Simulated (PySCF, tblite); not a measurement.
**C2H12GeO2Si2: geometry, infrared bands and NMR shifts**

Wanted: the infrared bands and NMR shifts of C2H12GeO2Si2 (`CO[SiH2][O][GeH2][CH2][SiH3]`), by calculation.

The runs use tblite 0.8.0 and PySCF 2.14.0, with density-fitted response routines of our own; the level of theory stands in each step. All values are computed, except where a source is named. Atoms are numbered from 0 throughout.

### Step 1. The molecule as given

19 atoms, charge 0, multiplicity 1; geometry from: force field or distance geometry start.

Bonds of the start (Å): C0–O1 1.40, O1–Si2 1.75, Si2–O3 1.71, O3–Ge4 1.80, Ge4–C5 1.95, C5–Si6 1.87, C0–H7 1.11, C0–H8 1.11, C0–H9 1.11, Si2–H10 1.47, Si2–H11 1.47, Ge4–H12 1.55, Ge4–H13 1.54, C5–H14 1.10, C5–H15 1.11, Si6–H16 1.46, Si6–H17 1.47, Si6–H18 1.48.

### Step 2. Optimising the geometry with GFN2-xTB

The job: settings as JSON, then the geometry in Å.

```
{"job": {"kind": "relax", "xc": "GFN2-xTB", "basis": "xTB"}, "charge": 0, "multiplicity": 1}
C     -2.578700     1.390200    -0.464500
O     -3.024900     0.234800     0.188100
Si    -1.662900    -0.846200     0.368600
O     -0.531800    -0.152600     1.448700
Ge     0.919900    -1.211000     1.382600
C      1.947700    -0.818100    -0.232100
Si     2.186300     1.030900    -0.394800
H     -2.209800     1.170800    -1.484400
H     -3.449000     2.073300    -0.572000
H     -1.818300     1.933700     0.131200
H     -1.068500    -1.071300    -0.958600
H     -2.152800    -2.131900     0.897800
H      0.528000    -2.709800     1.412900
H      1.815100    -0.916500     2.606800
H      1.412700    -1.190500    -1.119400
H      2.940800    -1.309900    -0.146900
H      2.987400     1.318400    -1.586800
H      0.870100     1.670900    -0.513700
H      2.878800     1.543900     0.805500
```

Started as:

```
$ OMP_NUM_THREADS=1 python probes_run.py task.json out
```

This one command runs all jobs of the session in turn.

The log of the run:

```text
step      E/eV     max force
  0    -653.14863    3.084
  1    -653.42176    1.858
  2    -653.55377    1.488
  3    -653.59590    0.679
  4    -653.64823    0.526
  5    -653.67843    0.563
  6    -653.72003    0.728
  7    -653.75147    0.529
  8    -653.77600    0.392
  9    -653.79593    0.317
 10    -653.81246    0.362
 11    -653.82709    0.381
 12    -653.84131    0.274
 13    -653.85314    0.274
 14    -653.86263    0.284
 15    -653.87359    0.315
 16    -653.88610    0.360
 17    -653.89744    0.304
 18    -653.90697    0.250
 19    -653.91518    0.241
 20    -653.92277    0.260
 21    -653.92957    0.307
 22    -653.93492    0.229
 23    -653.93909    0.171
 24    -653.94312    0.160
 25    -653.94794    0.218
 26    -653.95343    0.245
 27    -653.95727    0.150
 28    -653.95901    0.083
 29    -653.95998    0.072
 30    -653.96091    0.095
 31    -653.96212    0.103
 32    -653.96338    0.096
 33    -653.96437    0.060
 34    -653.96509    0.060
 35    -653.96581    0.070
 36    -653.96673    0.080
 37    -653.96784    0.074
 38    -653.96903    0.080
 39    -653.97013    0.090
 40    -653.97114    0.086
 41    -653.97212    0.083
 42    -653.97313    0.076
 43    -653.97412    0.076
 44    -653.97498    0.072
 45    -653.97562    0.072
 46    -653.97610    0.064
 47    -653.97656    0.066
 48    -653.97715    0.075
 49    -653.97790    0.073
 50    -653.97863    0.056
 51    -653.97917    0.047
 52    -653.97956    0.050
 53    -653.97989    0.055
 54    -653.98027    0.054
 55    -653.98075    0.067
 56    -653.98132    0.075
 57    -653.98195    0.070
 58    -653.98258    0.076
 59    -653.98314    0.068
 60    -653.98363    0.050
 61    -653.98406    0.051
 62    -653.98445    0.047
 63    -653.98481    0.059
 64    -653.98517    0.055
 65    -653.98559    0.056
 66    -653.98605    0.054
 67    -653.98645    0.045
 68    -653.98677    0.040
 69    -653.98706    0.042
 70    -653.98745    0.057
 71    -653.98798    0.056
 72    -653.98850    0.054
 73    -653.98887    0.043
 74    -653.98920    0.050
 75    -653.98965    0.061
 76    -653.99032    0.059
 77    -653.99092    0.057
 78    -653.99140    0.042
 79    -653.99180    0.038
 80    -653.99222    0.036
 81    -653.99263    0.037
 82    -653.99299    0.065
 83    -653.99327    0.039
 84    -653.99364    0.038
 85    -653.99407    0.031
 86    -653.99424    0.028
 87    -653.99434    0.026
 88    -653.99447    0.023
 89    -653.99465    0.024
 90    -653.99487    0.026
 91    -653.99504    0.022
 92    -653.99515    0.020
 93    -653.99524    0.019
 94    -653.99534    0.019
 95    -653.99545    0.023
 96    -653.99558    0.022
 97    -653.99572    0.029
 98    -653.99586    0.025
 99    -653.99600    0.026
100    -653.99614    0.021
101    -653.99630    0.025
102    -653.99648    0.030
103    -653.99671    0.030
104    -653.99705    0.036
105    -653.99754    0.058
106    -653.99817    0.068
107    -653.99884    0.083
108    -653.99944    0.048
109    -653.99989    0.053
110    -654.00028    0.040
111    -654.00070    0.041
112    -654.00113    0.048
113    -654.00157    0.066
114    -654.00220    0.080
115    -654.00287    0.080
116    -654.00356    0.075
117    -654.00406    0.066
118    -654.00455    0.047
119    -654.00491    0.056
120    -654.00523    0.055
121    -654.00547    0.048
122    -654.00566    0.034
123    -654.00586    0.033
124    -654.00614    0.037
125    -654.00633    0.046
126    -654.00650    0.032
127    -654.00668    0.032
128    -654.00698    0.035
129    -654.00725    0.037
130    -654.00759    0.055
131    -654.00791    0.077
132    -654.00856    0.063
133    -654.00958    0.139
134    -654.01102    0.118
135    -654.01165    0.209
136    -654.01419    0.083
137    -654.01592    0.122
138    -654.01877    0.204
139    -654.02159    0.171
140    -654.01983    0.321
141    -654.02362    0.318
142    -654.01450    0.515
143    -654.03188    0.086
144    -654.03312    0.065
145    -654.03452    0.086
146    -654.03515    0.081
147    -654.03576    0.052
148    -654.03630    0.049
149    -654.03686    0.061
150    -654.03727    0.057
151    -654.03787    0.048
152    -654.03875    0.052
153    -654.03919    0.057
154    -654.04022    0.074
155    -654.04118    0.091
156    -654.04195    0.063
157    -654.04240    0.044
158    -654.04270    0.044
159    -654.04300    0.042
160    -654.04344    0.049
161    -654.04387    0.056
162    -654.04433    0.042
163    -654.04467    0.038
164    -654.04494    0.039
165    -654.04521    0.043
166    -654.04549    0.038
167    -654.04576    0.041
168    -654.04604    0.037
169    -654.04635    0.038
170    -654.04670    0.038
171    -654.04700    0.030
172    -654.04721    0.027
173    -654.04740    0.029
174    -654.04763    0.039
175    -654.04794    0.039
176    -654.04828    0.051
177    -654.04855    0.047
178    -654.04874    0.029
179    -654.04891    0.036
180    -654.04907    0.031
181    -654.04923    0.030
182    -654.04935    0.023
183    -654.04945    0.021
184    -654.04954    0.021
185    -654.04963    0.029
186    -654.04971    0.024
187    -654.04979    0.017
188    -654.04985    0.021
189    -654.04991    0.023
190    -654.05000    0.022
191    -654.05010    0.020
192    -654.05020    0.022
193    -654.05030    0.022
194    -654.05041    0.022
195    -654.05052    0.026
196    -654.05061    0.021
197    -654.05068    0.018
198    -654.05073    0.018
199    -654.05078    0.018
200    -654.05086    0.016
201    -654.05092    0.017
202    -654.05098    0.017
203    -654.05102    0.019
204    -654.05108    0.019
205    -654.05116    0.028
206    -654.05127    0.035
207    -654.05141    0.039
208    -654.05155    0.033
209    -654.05165    0.021
210    -654.05171    0.023
211    -654.05175    0.021
212    -654.05179    0.016
213    -654.05183    0.011
214    -654.05186    0.013
215    -654.05188    0.013
216    -654.05190    0.010
217    -654.05191    0.007
```

Step by step: (not every step is listed)

```
step  energy from step 0 (eV)  largest force (eV/Å)
   0                   0.0000                3.0835
   1                  -0.2731                1.8583
   2                  -0.4051                1.4877
   3                  -0.4473                0.6786
   4                  -0.4996                0.5256
   5                  -0.5298                0.5634
   6                  -0.5714                0.7285
   7                  -0.6028                0.5287
   8                  -0.6274                0.3922
  28                  -0.8104                0.0835
  48                  -0.8285                0.0748
  68                  -0.8381                0.0399
  88                  -0.8458                0.0227
 108                  -0.8508                0.0478
 128                  -0.8583                0.0350
 148                  -0.8877                0.0486
 168                  -0.8974                0.0367
 188                  -0.9012                0.0210
 208                  -0.9029                0.0333
 212                  -0.9032                0.0156
 213                  -0.9032                0.0114
 214                  -0.9032                0.0128
 215                  -0.9032                0.0135
 216                  -0.9033                0.0100
 217                  -0.9033                0.0068
```

Distances of close pairs at the start and the end, largest changes first:

```
   bond  before (Å)  after (Å)  change (Å)
Si2–Ge4       2.799      3.258      +0.460
 O1–Si2       1.748      1.619      -0.129
 Si2–O3       1.711      1.620      -0.091
 O3–Ge4       1.798      1.739      -0.059
Ge4–H12       1.549      1.514      -0.035
 C5–Si6       1.871      1.900      +0.028
Ge4–H13       1.545      1.519      -0.026
Si2–H11       1.474      1.450      -0.024
```

The next job starts from the end point, and lists it.

### Step 3. Infrared spectrum with GFN2-xTB

The job: settings as JSON, then the geometry in Å.

```
{"job": {"kind": "ir", "xc": "GFN2-xTB", "basis": "xTB"}, "charge": 0, "multiplicity": 1}
C     -1.973787     1.538107     0.255674
O     -2.580444     0.318897    -0.029690
Si    -1.918312    -1.134195    -0.298748
O     -0.705620    -1.476731     0.718583
Ge     0.822481    -1.108917     1.462809
C      2.169892    -0.689074     0.087328
Si     1.797573     0.872653    -0.927984
H     -1.691911     2.054680    -0.666550
H     -2.685825     2.155325     0.807412
H     -1.074472     1.396534     0.867321
H     -1.381168    -1.236786    -1.657896
H     -3.010541    -2.025240     0.040669
H      1.101703    -2.378504     2.239222
H      0.560704     0.023933     2.440487
H      2.250330    -1.550529    -0.576629
H      3.132745    -0.581559     0.586226
H      2.937809     1.097146    -1.825190
H      0.581542     0.708225    -1.725410
H      1.657498     2.025286    -0.028557
```

The log of the run:

```text
mode    cm-1     km/mol
  1      41.7      0.37
  2      51.4      0.49
  3      61.0      1.31
  4      80.6      1.22
  5      99.8      3.50
  6     115.8      1.11
  7     134.8      2.27
  8     149.2      0.61
  9     178.5      8.55
 10     201.3     14.43
 11     327.6     44.27
 12     392.7     12.45
 13     422.5     55.96
 14     477.9      4.85
 15     489.8     10.25
 16     582.9    139.10
 17     606.3     15.37
 18     607.6     43.43
 19     616.8      5.70
 20     669.1    265.32
 21     708.3    345.58
 22     733.0     40.66
 23     759.5     42.47
 24     780.1    200.96
 25     781.3     92.44
 26     787.3    283.46
 27     797.4    328.22
 28     803.8    523.26
 29     826.3    120.73
 30     957.6    377.79
 31     995.9     45.62
 32    1095.1     86.60
 33    1131.5      3.92
 34    1135.5     46.94
 35    1168.6    143.18
 36    1416.4      0.51
 37    1423.1      0.42
 38    1476.3      3.19
 39    1482.8      3.84
 40    1834.6    305.85
 41    1902.3    575.38
 42    2213.1    168.95
 43    2218.3    457.25
 44    2230.2    322.48
 45    2265.6    288.14
 46    2363.4    257.90
 47    2901.1     59.46
 48    2937.9     42.42
 49    2960.3     29.62
 50    2972.0     21.74
 51    2973.4     29.99
```

Which atoms move in the most intense modes:

```
cm⁻¹  km/mol                                   atoms
 708   345.6   H13 21 %, C5 16 %, H14 12 %, H15 11 %
 797   328.2  H11 23 %, H10 21 %, H17 16 %, Si2 16 %
 804   523.3            H10 30 %, H11 16 %, Si2 11 %
 958   377.8                       O3 63 %, Si2 21 %
1835   305.9                      H13 78 %, H12 21 %
1902   575.4                      H12 77 %, H13 21 %
2218   457.2                      H18 75 %, H10 21 %
2230   322.5                                H16 96 %
```

### Step 4. NMR shieldings: PBE0/pcSseg-1

Settings changed since step 3:

```diff
@@ -1,2 +1,2 @@
-{"job": {"kind": "ir", "xc": "GFN2-xTB", "basis": "xTB"}, "charge": 0, "multiplicity": 1}
+{"job": {"kind": "nmr", "xc": "PBE0", "basis": "pcSseg-1"}, "charge": 0, "multiplicity": 1}
 C     -1.973787     1.538107     0.255674
```

With the program's defaults for keys left out, this is: GIAO PBE0/pcSseg-1 NMR shielding, non-relativistic, gas phase.

The log of the run:

```text
coarse grid: 70624 points
cycle   1  E = -2888.6896912871  dE = -7.905e-02  |g| = 1.323e+00  |ddm| = 3.953e+00
cycle   2  E = -2888.3387785778  dE =  3.509e-01  |g| = 1.877e+00  |ddm| = 2.192e+00
cycle   3  E = -2888.9014615438  dE = -5.627e-01  |g| = 2.587e-01  |ddm| = 1.620e+00
cycle   4  E = -2888.9117919316  dE = -1.033e-02  |g| = 9.361e-02  |ddm| = 2.216e-01
cycle   5  E = -2888.9130032439  dE = -1.211e-03  |g| = 2.559e-02  |ddm| = 7.538e-02
cycle   6  E = -2888.9131164096  dE = -1.132e-04  |g| = 6.640e-03  |ddm| = 2.104e-02
cycle   7  E = -2888.9131221746  dE = -5.765e-06  |g| = 1.295e-03  |ddm| = 4.822e-03
final grid: 146192 points
cycle   8  E = -2888.9131696559  dE =  8.845e-08  |g| = 1.623e-03  |ddm| = 3.334e-03
cycle   9  E = -2888.9131690829  dE =  5.731e-07  |g| = 2.298e-03  |ddm| = 3.218e-03
cycle  10  E = -2888.9131702643  dE = -1.181e-06  |g| = 1.514e-04  |ddm| = 1.836e-03
cycle  11  E = -2888.9131702685  dE = -4.248e-09  |g| = 3.602e-05  |ddm| = 1.558e-04
cycle  12  E = -2888.9131702688  dE = -2.442e-10  |g| = 5.387e-06  |ddm| = 2.807e-05
converged SCF energy = -2888.9131702688

GIAO shielding tensors (ppm)
atom      isotropic    diamagn.    paramagn.     s11        s22        s33       span
  0 C      133.568     248.932    -115.364    108.741    113.843    178.121     69.381
  1 O      304.913     394.661     -89.748    229.039    309.193    376.507    147.468
  2 Si     390.687     881.078    -490.391    376.592    391.735    403.733     27.141
  3 O      292.830     404.914    -112.083    210.051    315.125    353.315    143.264
  4 Ge    1334.198    2756.394   -1422.196   1211.573   1311.329   1479.693    268.120
  5 C      191.504     257.728     -66.224    175.080    195.048    204.384     29.304
  6 Si     420.318     881.119    -460.801    396.830    402.563    461.560     64.730
  7 H       27.760      31.539      -3.779     24.663     25.609     33.009      8.345
  8 H       27.623      28.808      -1.185     23.245     25.811     33.814     10.570
  9 H       27.686      34.560      -6.874     22.666     28.749     31.644      8.977
 10 H       26.554      32.004      -5.450     23.037     25.251     31.374      8.337
 11 H       27.059      29.209      -2.150     22.745     24.754     33.677     10.932
 12 H       26.094      28.309      -2.215     18.942     21.376     37.965     19.024
 13 H       26.095      30.043      -3.947     19.826     22.103     36.357     16.530
 14 H       31.109      31.773      -0.665     26.360     28.347     38.619     12.259
 15 H       31.845      29.741       2.104     25.950     28.601     40.983     15.034
 16 H       27.349      29.352      -2.003     23.444     24.937     33.665     10.221
 17 H       27.416      32.466      -5.050     23.570     27.180     31.498      7.927
 18 H       27.626      30.819      -3.193     24.654     25.969     32.255      7.601
```

Run time: 2 min. Hardware: 1 thread of Intel Xeon at 2.50GHz, shared host; peak memory 0.94 GiB.

Shifts follow as δ = σ(reference) − σ, with reference shieldings (ppm) from runs at the same level and on the same kind of geometry: ¹H TMS 31.72, ¹³C TMS 186.9, ²⁹Si TMS 349.2, ¹⁷O H2O 336.1, ⁷³Ge GeMe4 1331. The references are single molecules in the gas phase, so shifts against H2O, NH3, PH3, H3PO4 or CFCl3 are not on the usual liquid scales and can be off by tens of ppm. Atoms listed in one row are averaged.

```
        atoms                                 environment  σ (ppm)  δ (ppm)
           C0                   methyl carbon bonded to O    133.6     53.4
           C5                 sp3 CH2 bonded to Ge and Si    191.5     -4.6
     H12, H13      hydrogen on a germanium bonded to C, O    26.09     5.62
     H10, H11         hydrogen on a silicon bonded to 2 O    26.81     4.91
H16, H17, H18           hydrogen on a silicon bonded to C    27.46     4.25
   H7, H8, H9     hydrogen on a methyl carbon bonded to O    27.69     4.03
     H14, H15  hydrogen on an sp3 CH2 bonded to Ge and Si    31.48     0.24
           O3                     oxygen bonded to Ge, Si    292.8     43.2
           O1                      oxygen bonded to C, Si    304.9     31.2
          Si2                  silicon bonded to 2 O, 2 H    390.7    -41.5
          Si6                    silicon bonded to C, 3 H    420.3    -71.2
          Ge4               germanium bonded to C, O, 2 H     1334       -3
```

The run also stored atomic charges by several schemes (e):

```
atoms  Mulliken    IAO  Hirshfeld  ESP fit
   C0     -0.02  -0.19      -0.03    -0.04
   O1     -0.64  -0.64      -0.23    -0.40
  Si2      1.01   1.20       0.43     0.67
   O3     -0.85  -0.86      -0.33    -0.44
  Ge4      0.72   0.88       0.43     0.55
   C5     -0.81  -0.81      -0.24    -0.55
  Si6      0.48   0.60       0.31     0.45
```

Mayer bond orders: C0–O1 0.90, O1–Si2 1.00, Si2–O3 0.98, O3–Ge4 0.73, Ge4–C5 0.95, C5–Si6 0.90.

### Step 5. Outcome

```
                                                              quantity                             value
                             strongest single infrared mode (GFN2-xTB)             1902 cm⁻¹, 575 km/mol
                                          zero-point energy (GFN2-xTB)                     79.1 kcal/mol
                                ¹³C shifts against TMS (PBE0/pcSseg-1)                    53.4, -4.6 ppm
¹H shifts against TMS (PBE0/pcSseg-1, means over atoms taken as alike)  5.62, 4.91, 4.25, 4.03, 0.24 ppm
                                ¹⁷O shifts against H2O (PBE0/pcSseg-1)                    43.2, 31.2 ppm
                               ²⁹Si shifts against TMS (PBE0/pcSseg-1)                  -41.5, -71.2 ppm
                             ⁷³Ge shifts against GeMe4 (PBE0/pcSseg-1)                            -3 ppm
```

Relaxing lowered the energy by 0.903 eV in 217 steps; the close pair that moved most is Si2–Ge4, from 2.799 to 3.258 Å. All 51 modes are real, so the xTB geometry is a minimum. The strongest single mode, at 1902 cm⁻¹, moves mainly H12. Unscaled tight-binding wavenumbers are off by several per cent, some by more. Its intensities can rank the bands wrongly. At PBE0/pcSseg-1: The largest span, 268 ppm, is at Ge4, where the paramagnetic term is -1422 ppm. Spin-orbit coupling is left out, which matters for shieldings and couplings at and beside the heavy atoms.
